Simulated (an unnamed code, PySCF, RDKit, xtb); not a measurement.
# CH3ClFInSn: a search for the lowest isomer, part 2 of 2

Given the formula CH3ClFInSn and nothing else, which arrangement of the atoms is the most stable in the gas at 298.15 K, and what are its properties?

xtb, the unnamed code and PySCF; isolated molecules.

### 12 c277 at CCSD(T)/def2-SVP

Input file input.yaml:

```yaml
crystal:
  periodic: [false, false, false]
  atoms:
    - symbol: C
      position_ang: [0.377843, 0.323397, 2.172606]
    - symbol: Cl
      position_ang: [-1.487325, -1.661288, -0.976201]
    - symbol: F
      position_ang: [0.012566, 1.061808, -1.373241]
    - symbol: In
      position_ang: [0.944078, -0.433940, 0.217044]
    - symbol: Sn
      position_ang: [0.279418, -0.694047, -2.485231]
    - symbol: H
      position_ang: [1.130885, 1.040854, 2.529401]
    - symbol: H
      position_ang: [-0.594571, 0.826296, 2.069862]
    - symbol: H
      position_ang: [0.293095, -0.506681, 2.888418]
basis:
  gaussian: {orbitals: def2-SVP}
total_charge: 0
correlation: {method: ccsd_t, frozen_orbitals: {F: 1, Sn: 4, C: 1, In: 4, H: 0, Cl: 5}}
```

On the command line:

```sh
$ dft run input.yaml --threads 2 --pin off --max-ram 4350MiB --events-out events.jsonl --progress --plain --runs-dir runs
```

What it wrote, cut to the lines that bear on the results:

```text
Warning: RAYON_NUM_THREADS=2 ignored (pool sized by the plan → 2); use --threads N
Functional definition: HF
  name "HF"
[...]
1268 factors; integrals over basis functions are off by at most 1.2e-3 eV
[...]
mean field -27237.34675789 eV, -1000.9540312159 hartree, gradient 1.4e-6 eV, S^2 0.000000; 0 other end points of the search recorded, 0 dependent functions left out
15 core orbitals not correlated: weight in the atoms' cores, before any rotation towards them, 1.000 or more for the frozen orbitals, at most 0.000 for the correlated occupied ones
reference -27237.34675789 eV, -1000.9540312159 hartree; 24, 24 occupied and 74, 74 virtual orbitals, 1268 factors
second order -17.40967021 eV of doubles, -0.00000000 eV of singles
cycle   1  -17.99747487 eV  change   -5.9e-1 eV  update   1.2e-1
[...]
cycle  10  -18.62542292 eV  change   -2.0e-5 eV  update   3.8e-5
perturbative correction -0.54933666 eV, -0.0201877498 hartree
Total energy: -27256.52151747 eV, -1001.6586906332 hartree
```

It took 26 s on 2 threads of Intel Xeon at 2.70GHz, shared host; peak memory 0.67 GiB.

### 13 Free energies and the winner

Energies in kcal/mol from c194a; G adds the thermal terms to the CCSD(T)/def2-SVP + MP2/def2-TZVPP - MP2/def2-SVP energy.

```tsv
label	SMILES	spin	PBE0-D3(BJ)/def2-SVP	HF/def2-SVP	MP2/def2-SVP	CCSD(T)/def2-SVP + MP2/def2-TZVPP - MP2/def2-SVP	G	share at equilibrium	T1
c194a	[CH3][Sn]1[F][In][Cl]1 ‡	singlet	0.0	0.0	0.0	0.0	0.0	100.0 %	0.011
c277	[CH3][In]1[F][Sn]1[Cl] ‡	singlet	24.4	33.1	26.3	24.9	24.2	< 0.1 %	0.013
```

‡ marks the bonded skeleton alone, with all bonds drawn single: no Lewis structure was assigned that passes a check against the bond lengths.

Lowest found: c194a, `[CH3][Sn]1[F][In][Cl]1` ‡, a singlet of point group C1. Bond lengths: Cl2–In4 2.723 Å, F3–In4 2.218 Å, C1–Sn5 2.203 Å, Cl2–Sn5 2.619 Å, F3–Sn5 2.137 Å, C1–H6 1.102 Å, C1–H7 1.101 Å, C1–H8 1.101 Å. Some angles: Cl2–In4–F3 76.2°, In4–Cl2–Sn5 87.5°, In4–F3–Sn5 116.1°, C1–Sn5–Cl2 89.9°, C1–Sn5–F3 90.3°, Cl2–Sn5–F3 79.8°, Sn5–C1–H6 111.2°, Sn5–C1–H7 109.5°, Sn5–C1–H8 110.1°, H6–C1–H7 108.6°.

```xyz
8

C    -1.7534   -0.7577   -0.9757
Cl   -0.2960   -0.6371    2.1164
F    -2.1349   -2.9162    1.1819
In   -0.0771   -3.3416    1.8921
Sn   -2.6673   -0.8528    1.0266
H    -2.5196   -0.6364   -1.7581
H    -1.1968   -1.6879   -1.1703
H    -1.0533    0.0908   -1.0317
```

‡ marks the bonded skeleton alone, with all bonds drawn single: no Lewis structure was assigned that passes a check against the bond lengths.

### 14 Density, orbitals and dipole (PBE0/def2-SVPD)

Input file input.yaml:

```yaml
crystal:
  periodic: [false, false, false]
  atoms:
    - {symbol: C, position_ang: [-1.753421, -0.757665, -0.975723]}
    - {symbol: Cl, position_ang: [-0.296026, -0.637119, 2.116398]}
    - {symbol: F, position_ang: [-2.134881, -2.916166, 1.181948]}
    - {symbol: In, position_ang: [-0.077145, -3.341589, 1.892052]}
    - {symbol: Sn, position_ang: [-2.667292, -0.852762, 1.026644]}
    - {symbol: H, position_ang: [-2.519552, -0.636373, -1.758091]}
    - {symbol: H, position_ang: [-1.196831, -1.687857, -1.170281]}
    - {symbol: H, position_ang: [-1.053347, 0.090818, -1.031656]}
basis:
  gaussian:
    orbitals: def2-SVPD
hamiltonian:
  xc: pbe0
output: {forces: true, orbitals: {seedname: orbitals}}
```

On the command line:

```sh
$ dft run input.yaml --threads 2 --pin off --max-ram 4350MiB --events-out events.jsonl --progress --plain --runs-dir runs
```

What it wrote, cut to the lines that bear on the results:

```text
Warning: RAYON_NUM_THREADS=2 ignored (pool sized by the plan → 2); use --threads N
[... 2 set-up lines as earlier in the session ...]
[...]
1757 factors; integrals over basis functions are off by at most 1.1e-3 eV
[...]
mean field -27320.61861168 eV, -1004.0142153988 hartree, gradient 3.7e-5 eV, S^2 0.000000; 0 other end points of the search recorded, 0 dependent functions left out
[...]
Atom 3 at    -0.077145    -3.341589     1.892052 Å, force     0.197863    -0.118324     0.071979 eV/Å
Atom 4 at    -2.667292    -0.852762     1.026644 Å, force    -0.093170     0.189461    -0.046824 eV/Å
Atom 5 at    -2.519552    -0.636373    -1.758091 Å, force     0.033952    -0.002821     0.009199 eV/Å
Atom 6 at    -1.196831    -1.687857    -1.170281 Å, force     0.001680     0.046870    -0.021226 eV/Å
Atom 7 at    -1.053347     0.090818    -1.031656 Å, force    -0.017223    -0.020532    -0.020508 eV/Å
Dipole moment:     0.063830    -0.342050    -0.062791 e Å
```

Wall time 6.9 s (2 threads of Intel Xeon at 2.70GHz, shared host).

### 15 Frequencies after a tight-binding relaxation (GFN2-xTB)

Input file start.xyz:

```xyz
8
c194a
C     -1.753421    -0.757665    -0.975723
Cl    -0.296026    -0.637119     2.116398
F     -2.134881    -2.916166     1.181948
In    -0.077145    -3.341589     1.892052
Sn    -2.667292    -0.852762     1.026644
H     -2.519552    -0.636373    -1.758091
H     -1.196831    -1.687857    -1.170281
H     -1.053347     0.090818    -1.031656
```

On the command line:

```sh
$ xtb start.xyz --gfn 2 --ohess tight
```

What it wrote, cut to the lines that bear on the results:

```text
[...]
         ::                     SUMMARY                     ::
         :::::::::::::::::::::::::::::::::::::::::::::::::::::
         :: total energy             -16.485560021414 Eh    ::
         :: gradient norm              0.000188777846 Eh/a0 ::
         :: HOMO-LUMO gap              4.010135438143 eV    ::
         ::.................................................::
         :: SCC energy               -16.537731106991 Eh    ::
         :: -> isotropic ES            0.038879482024 Eh    ::
         :: -> anisotropic ES         -0.000584746925 Eh    ::
         :: -> anisotropic XC         -0.000703278542 Eh    ::
         :: -> dispersion             -0.007165600148 Eh    ::
         :: repulsion energy           0.052171085577 Eh    ::
         :: add. restraining           0.000000000000 Eh    ::
         :: total charge              -0.000000000000 e     ::
         :::::::::::::::::::::::::::::::::::::::::::::::::::::
[...]
          | TOTAL ENERGY              -16.485560021412 Eh   |
          | TOTAL ENTHALPY            -16.439076219145 Eh   |
          | TOTAL FREE ENERGY         -16.487470375126 Eh   |
          | GRADIENT NORM               0.000188844197 Eh/α |
[...]
```

### 16 Electronic excitations (TD-PBE0/def2-SVPD)

An in-house driver calls PySCF's response routines at TD-PBE0/def2-SVPD; it has no typed input.

What it wrote:

```text
coarse grid: 40328 points
cycle   1  E = -1001.6823349334  dE = -4.245e+01  |g| = 3.176e+00  |ddm| = 1.788e+01
cycle   2  E = -991.6730407665  dE =  1.001e+01  |g| = 6.485e+00  |ddm| = 3.706e+01
cycle   3  E = -1003.3651452527  dE = -1.169e+01  |g| = 1.806e+00  |ddm| = 3.521e+01
cycle   4  E = -1003.8902085237  dE = -5.251e-01  |g| = 8.528e-01  |ddm| = 2.094e+00
cycle   5  E = -1004.0065326083  dE = -1.163e-01  |g| = 1.432e-01  |ddm| = 5.289e-01
cycle   6  E = -1004.0134005262  dE = -6.868e-03  |g| = 5.778e-02  |ddm| = 3.165e-01
cycle   7  E = -1004.0140984821  dE = -6.980e-04  |g| = 1.336e-02  |ddm| = 7.530e-02
cycle   8  E = -1004.0141466824  dE = -4.820e-05  |g| = 5.266e-03  |ddm| = 2.244e-02
cycle   9  E = -1004.0141542137  dE = -7.531e-06  |g| = 1.053e-03  |ddm| = 6.615e-03
final grid: 78768 points
cycle  10  E = -1004.0142123188  dE =  1.413e-07  |g| = 1.602e-03  |ddm| = 4.255e-03
cycle  11  E = -1004.0142114346  dE =  8.842e-07  |g| = 2.727e-03  |ddm| = 3.087e-03
cycle  12  E = -1004.0142128166  dE = -1.382e-06  |g| = 1.915e-04  |ddm| = 1.905e-03
cycle  13  E = -1004.0142128262  dE = -9.587e-09  |g| = 2.620e-05  |ddm| = 2.172e-04
cycle  14  E = -1004.0142128264  dE = -1.933e-10  |g| = 5.880e-06  |ddm| = 3.938e-05
converged SCF energy = -1004.0142128264

Static polarisability (au): isotropic 112.128, principal 100.627 107.623 128.134

Singlet excitations
state   eV       nm        f      main configurations
  1   3.7185    333.4   0.00400   H->L 0.92
  2   3.7784    328.1   0.01756   H->L+1 0.90
  3   4.6740    265.3   0.09626   H->L+2 0.87, H->L+3 0.10
  4   4.9330    251.3   0.05470   H->L+3 0.86, H->L+2 0.09
  5   5.0555    245.2   0.12070   H-1->L 0.93
  6   5.1093    242.7   0.04163   H-1->L+1 0.93
  7   5.3733    230.7   0.00292   H->L+4 0.94
  8   5.9427    208.6   0.02719   H-1->L+2 0.69, H-2->L 0.23

Triplet excitations (Tamm-Dancoff, eV): 3.0082 3.4282 3.7851
```

The roots found:

```tsv
excited state	energy (eV)	strength
1	3.719	0.0040
2	3.778	0.0176
3	4.674	0.0963
4	4.933	0.0547
5	5.056	0.1207
6	5.109	0.0416
7	5.373	0.0029
8	5.943	0.0272
```

### 17 The cation at the same geometry (PBE0/def2-SVPD)

Edit input.yaml of step 14 so:

```diff
@@ -14,4 +14,7 @@
     orbitals: def2-SVPD
+total_charge: 1
+magnetization:
+  spin_polarized: true
+  initial_magnetization: 1
 hamiltonian:
   xc: pbe0
-output: {forces: true, orbitals: {seedname: orbitals}}
```

On the command line:

```sh
$ dft run input.yaml --threads 2 --pin off --max-ram 4350MiB --events-out events.jsonl --progress --plain --runs-dir runs
```

What it wrote, cut to the lines that bear on the results:

```text
Warning: RAYON_NUM_THREADS=2 ignored (pool sized by the plan → 2); use --threads N
[... 2 set-up lines as earlier in the session ...]
[...]
1757 factors; integrals over basis functions are off by at most 1.1e-3 eV
[...]
mean field -27312.52512000 eV, -1003.7167850657 hartree, gradient 1.6e-5 eV, S^2 0.758043; 3 other end points of the search recorded, 0 dependent functions left out
reference -27312.52515818 eV, -1003.7167864685 hartree; 39, 38 occupied and 119, 120 virtual orbitals, 1757 factors
Total energy: -27312.52515818 eV, -1003.7167864685 hartree
```

Run time: 15 s. Hardware: 2 threads of Intel Xeon at 2.70GHz, shared host; peak memory 0.8 GiB.

Difference from the parent: 8.09 eV.

### 18 The anion at the same geometry (PBE0/def2-SVPD)

Edit input.yaml of step 17 so:

```diff
@@ -14,3 +14,3 @@
     orbitals: def2-SVPD
-total_charge: 1
+total_charge: -1
 magnetization:
@@ -19,2 +19,4 @@
 hamiltonian:
-  xc: pbe0
+  xc: {name: PBE0}
+scf:
+  lower_state_search: off
```

On the command line:

```sh
$ dft run input.yaml --threads 2 --pin off --max-ram 4350MiB --events-out events.jsonl --progress --plain --runs-dir runs
```

What it wrote, cut to the lines that bear on the results:

```text
Warning: RAYON_NUM_THREADS=2 ignored (pool sized by the plan → 2); use --threads N
[... 2 set-up lines as earlier in the session ...]
[...]
1757 factors; integrals over basis functions are off by at most 1.1e-3 eV
[...]
mean field -27320.83666314 eV, -1004.0222286423 hartree, gradient 6.0e-6 eV, S^2 0.753627; 0 other end points of the search recorded, 0 dependent functions left out
reference -27320.83669943 eV, -1004.0222299758 hartree; 40, 39 occupied and 118, 119 virtual orbitals, 1757 factors
Total energy: -27320.83669943 eV, -1004.0222299758 hartree
Checks for a lower state left out: stability, starts, cluster_reference, orbital_swaps, neighbouring_geometries, increment
```

Wall time 9.9 s (2 threads of Intel Xeon at 2.70GHz, shared host); peak memory 0.62 GiB.

Parent less the species with the added electron: 0.22 eV.

### 19 The triplet at the same geometry (PBE0/def2-SVPD)

Edit input.yaml of step 18 so:

```diff
@@ -1 +1,4 @@
+basis:
+  gaussian:
+    orbitals: def2-SVPD
 crystal:
@@ -11,12 +14,6 @@
     - {symbol: H, position_ang: [-1.053347, 0.090818, -1.031656]}
-basis:
-  gaussian:
-    orbitals: def2-SVPD
-total_charge: -1
 magnetization:
   spin_polarized: true
-  initial_magnetization: 1
+  initial_magnetization: 2
 hamiltonian:
   xc: {name: PBE0}
-scf:
-  lower_state_search: off
```

On the command line:

```sh
$ dft run input.yaml --threads 2 --pin off --max-ram 4350MiB --events-out events.jsonl --progress --plain --runs-dir runs
```

What it wrote, cut to the lines that bear on the results:

```text
Warning: RAYON_NUM_THREADS=2 ignored (pool sized by the plan → 2); use --threads N
[... 2 set-up lines as earlier in the session ...]
[...]
1757 factors; integrals over basis functions are off by at most 1.1e-3 eV
[...]
mean field -27317.56687659 eV, -1003.9020662029 hartree, gradient 1.3e-5 eV, S^2 2.005665; 5 other end points of the search recorded, 0 dependent functions left out
reference -27317.56691387 eV, -1003.9020675727 hartree; 40, 38 occupied and 118, 120 virtual orbitals, 1757 factors
Total energy: -27317.56691387 eV, -1003.9020675727 hartree
```

Wall time 25 s (2 threads of Intel Xeon at 2.70GHz, shared host); peak memory 0.81 GiB.

It lies 3.05 eV above the singlet.

### 20 Outcome

The summary covers parts 1 to 2.

```
                                                       quantity                                                                               value
                                         lowest structure found                                               [CH3][Sn]1[F][In][Cl]1 ‡, singlet, C1
                                                  next finalist                        [CH3][In]1[F][Sn]1[Cl] ‡, singlet, 24.2 kcal/mol higher in G
                      share at equilibrium, among the finalists                                                                             100.0 %
                                                         funnel  56 starts, 37 minima at GFN2-xTB, 7 screening runs, 3 rescued, 3 relaxed, 2 ranked
harmonic wavenumbers, lowest and highest (PBE0-D3(BJ)/def2-SVP)                                                                    36 and 3168 cm⁻¹
                            rotational constants, same geometry                                                      0.07564, 0.01843, 0.01693 cm⁻¹
                                 dipole moment (PBE0/def2-SVPD)                                                                              1.70 D
                                   HOMO energy (PBE0/def2-SVPD)                                                                            -6.27 eV
                                   LUMO energy (PBE0/def2-SVPD)                                                                            -1.69 eV
                                 HOMO–LUMO gap (PBE0/def2-SVPD)                                                                             4.57 eV
                          lowest excitation (TD-PBE0/def2-SVPD)                                                                 3.72 eV (f = 0.004)
                   strongest of the states computed, same level                                                                 5.06 eV (f = 0.121)
            lowest triplet excitation, same level, Tamm-Dancoff                                                                             3.01 eV
                                     vertical ionisation energy                                                                             8.09 eV
                                     vertical electron affinity                                                                             0.22 eV
                                  vertical triplet less singlet                                                                            +3.05 eV
```

**Reading.** `[CH3][Sn]1[F][In][Cl]1` ‡ comes out lowest. Among the finalists first place is clear (24.2 kcal/mol); structures outside the list aren't covered. PBE0-D3(BJ)/def2-SVP, HF/def2-SVP and MP2/def2-SVP already put its bonding pattern lowest among the structures in one piece. Spin-orbit coupling, which matters for elements this heavy, is left out. The search is not exhaustive (a finite list of starts, one conformer a finalist), so a lower isomer can't be ruled out. Patterns outside the rules of the enumeration were met only by chance.

‡ marks the bonded skeleton alone, with all bonds drawn single: no Lewis structure was assigned that passes a check against the bond lengths.
